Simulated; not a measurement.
# B2NH5 (SMILES BNB): B3LYP/6-31G(d) (spherical functions)

Aim: the electronic atomisation energy of B2NH5 at B3LYP/6-31G* (spherical functions), from 4 runs. 

Program for the calculation: unnamed code.

52 further runs of the same task are left out: 52 set aside as unsound or not needed.

## (1) The structure to begin with

The species is B2NH5 (8 atoms), meant as a singlet with charge 0. SMILES: `BNB`. Geometry: relaxed at PBE0-D4/def2-TZVP.

Bond lengths: B1–N2 1.417 Å, N2–B3 1.417 Å, B1–H4 1.194 Å, B1–H5 1.197 Å, N2–H6 1.011 Å, B3–H7 1.197 Å, B3–H8 1.194 Å. Angles: B1–N2–B3 125.8°, B1–N2–H6 117.1°, B3–N2–H6 117.1°, N2–B1–H4 118.5°, N2–B1–H5 119.5°, N2–B3–H7 119.4°, N2–B3–H8 118.5°, H4–B1–H5 122.0°, H7–B3–H8 122.0°.

## (2) A single-point energy at B3LYP/6-31G(d) (spherical functions)

job.yaml reads:

```yaml
crystal:
  periodic: [false, false, false]
  atoms:
    - {symbol: B, position_ang: [-0.828200, 0.654900, -0.693300]}
    - {symbol: "N", position_ang: [0.260000, 0.377700, 0.170800]}
    - {symbol: B, position_ang: [0.695200, -0.910900, 0.567700]}
    - {symbol: H, position_ang: [-1.449400, -0.261400, -1.140100]}
    - {symbol: H, position_ang: [-1.097800, 1.791200, -0.954100]}
    - {symbol: H, position_ang: [0.771000, 1.169500, 0.536500]}
    - {symbol: H, position_ang: [1.631600, -1.014200, 1.305600]}
    - {symbol: H, position_ang: [0.109700, -1.864100, 0.150900]}
basis:
  gaussian:
    orbitals: 6-31G_st_-spherical.json
output: {orbitals: {seedname: orbitals}}
hamiltonian:
  xc: {name: B3LYP}
accuracy: high
```

The basis set 6-31G* is read from a file made from the Basis Set Exchange's data (not shown).

On the command line:

```
dft run job.yaml --threads 1 --pin off --max-ram 3480MiB --events-out events.jsonl --progress --plain --runs-dir runs
```

Standard output:

```text
Warning: RAYON_NUM_THREADS=1 ignored (pool sized by the plan → 1); use --threads N
Functional definition: B3LYP
  name "B3LYP"
  parameter a0 = 0.2
  parameter ax = 0.72
  parameter ac = 0.81
  exchange = (1 - a0 - ax)*slater_x + ax*b88_x + a0*exact_x
  correlation = (1 - ac)*vwn_rpa_c + ac*lyp_c
1269 factors; integrals over basis functions are off by at most 3.4e-9 eV
mean field evaluation 1: about -2921.3081 eV, gradient 4.5e1 eV
mean field evaluation 2: about -2915.9343 eV, gradient 6.5e1 eV
mean field evaluation 4: about -2925.5399 eV, gradient 1.3e0 eV
mean field evaluation 8: about -2925.5352 eV, gradient 2.1e-3 eV
mean field evaluation 16: about -2925.5352 eV, gradient 4.5e-8 eV
mean field -2925.53517509 eV, -107.5114346855 hartree, gradient 4.5e-8 eV, S^2 0.000000; 0 other end points of the search recorded, 0 dependent functions left out
reference -2925.53521039 eV, -107.5114359830 hartree; 11, 11 occupied and 41, 41 virtual orbitals, 1269 factors
Total energy: -2925.53521039 eV, -107.5114359830 hartree
```

Wall time 2.7 s (1 thread of Arm Neoverse V1, shared host); peak memory 0.14 GiB.

## (3) The B atom at the same level

in.yaml reads:

```yaml
crystal:
  periodic: [false, false, false]
  atoms:
    - {symbol: B, position_ang: [0.000000, 0.000000, 0.000000]}
basis:
  gaussian: {orbitals: 6-31G_st_-spherical.json}
magnetization: {spin_polarized: true, initial_magnetization: 1}
hamiltonian: {xc: {name: B3LYP}}
accuracy: high
```

The basis set 6-31G* is read from a file made from the Basis Set Exchange's data (not shown).

On the command line:

```
dft run in.yaml --threads 1 --pin off --max-ram 3480MiB --events-out events.jsonl --progress --plain --runs-dir runs
```

Standard output, cut to the lines that bear on the results:

```text
Warning: RAYON_NUM_THREADS=1 ignored (pool sized by the plan → 1); use --threads N
[... 7 set-up lines as earlier in the session ...]
96 factors; integrals over basis functions are off by at most 1.6e-9 eV
mean field evaluation 1: about -670.8243 eV, gradient 2.4e0 eV
mean field evaluation 2: about -670.8673 eV, gradient 4.0e-1 eV
mean field evaluation 4: about -670.8638 eV, gradient 3.8e-1 eV
mean field evaluation 8: about -670.8650 eV, gradient 2.7e-4 eV
mean field evaluation 16: about -670.8650 eV, gradient 2.6e-7 eV
mean field -670.86501431 eV, -24.6538345473 hartree, gradient 5.6e-8 eV, S^2 0.751604; 0 other end points of the search recorded, 0 dependent functions left out
reference -670.86503643 eV, -24.6538353600 hartree; 3, 2 occupied and 11, 12 virtual orbitals, 96 factors
Total energy: -670.86503643 eV, -24.6538353600 hartree
```

Wall time 0.4 s (1 thread of Arm Neoverse V1, shared host).

## (4) The H atom, same level

input.yaml reads:

```yaml
crystal:
  periodic: [false, false, false]
  atoms:
    - symbol: H
      position_ang: [0.000000, 0.000000, 0.000000]
basis:
  gaussian:
    orbitals: "6-31G*"
magnetization:
  spin_polarized: true
  initial_magnetization: 1
hamiltonian:
  xc: {name: B3LYP}
accuracy: high
```

Run the same way, it converges to -0.50027 Eh (log not shown).

## (5) The N atom, same level

job.yaml reads:

```yaml
crystal:
  periodic: [false, false, false]
  atoms:
    - {symbol: "N", position_ang: [0.000000, 0.000000, 0.000000]}
basis:
  gaussian:
    orbitals: 6-31G_st_-spherical.json
magnetization:
  spin_polarized: true
  initial_magnetization: 3
hamiltonian:
  xc: {name: B3LYP}
accuracy: high
```

The basis set 6-31G* is read from a file made from the Basis Set Exchange's data (not shown).

Run the same way, it converges to -54.58288 Eh (log not shown).

## (6) Results

At B3LYP/6-31G* (spherical functions):

| quantity | value |
| --- | --- |
| molecule: total energy | -107.51144 Eh |
| molecule: HOMO energy | -8.81 eV |
| molecule: LUMO energy | -1.15 eV |
| molecule: HOMO–LUMO gap | 7.66 eV |
| B atom: total energy | -24.65384 Eh |
| B atom: ⟨S²⟩ | 0.752 |
| H atom: total energy | -0.50027 Eh |
| H atom: ⟨S²⟩ | 0.750 |
| N atom: total energy | -54.58288 Eh |
| N atom: ⟨S²⟩ | 3.752 |
| electronic atomisation energy | 30.464 eV |

In words: Taking the molecule apart into free atoms costs 30.46 eV (2939 kJ/mol), before zero-point energy and without spin-orbit coupling.
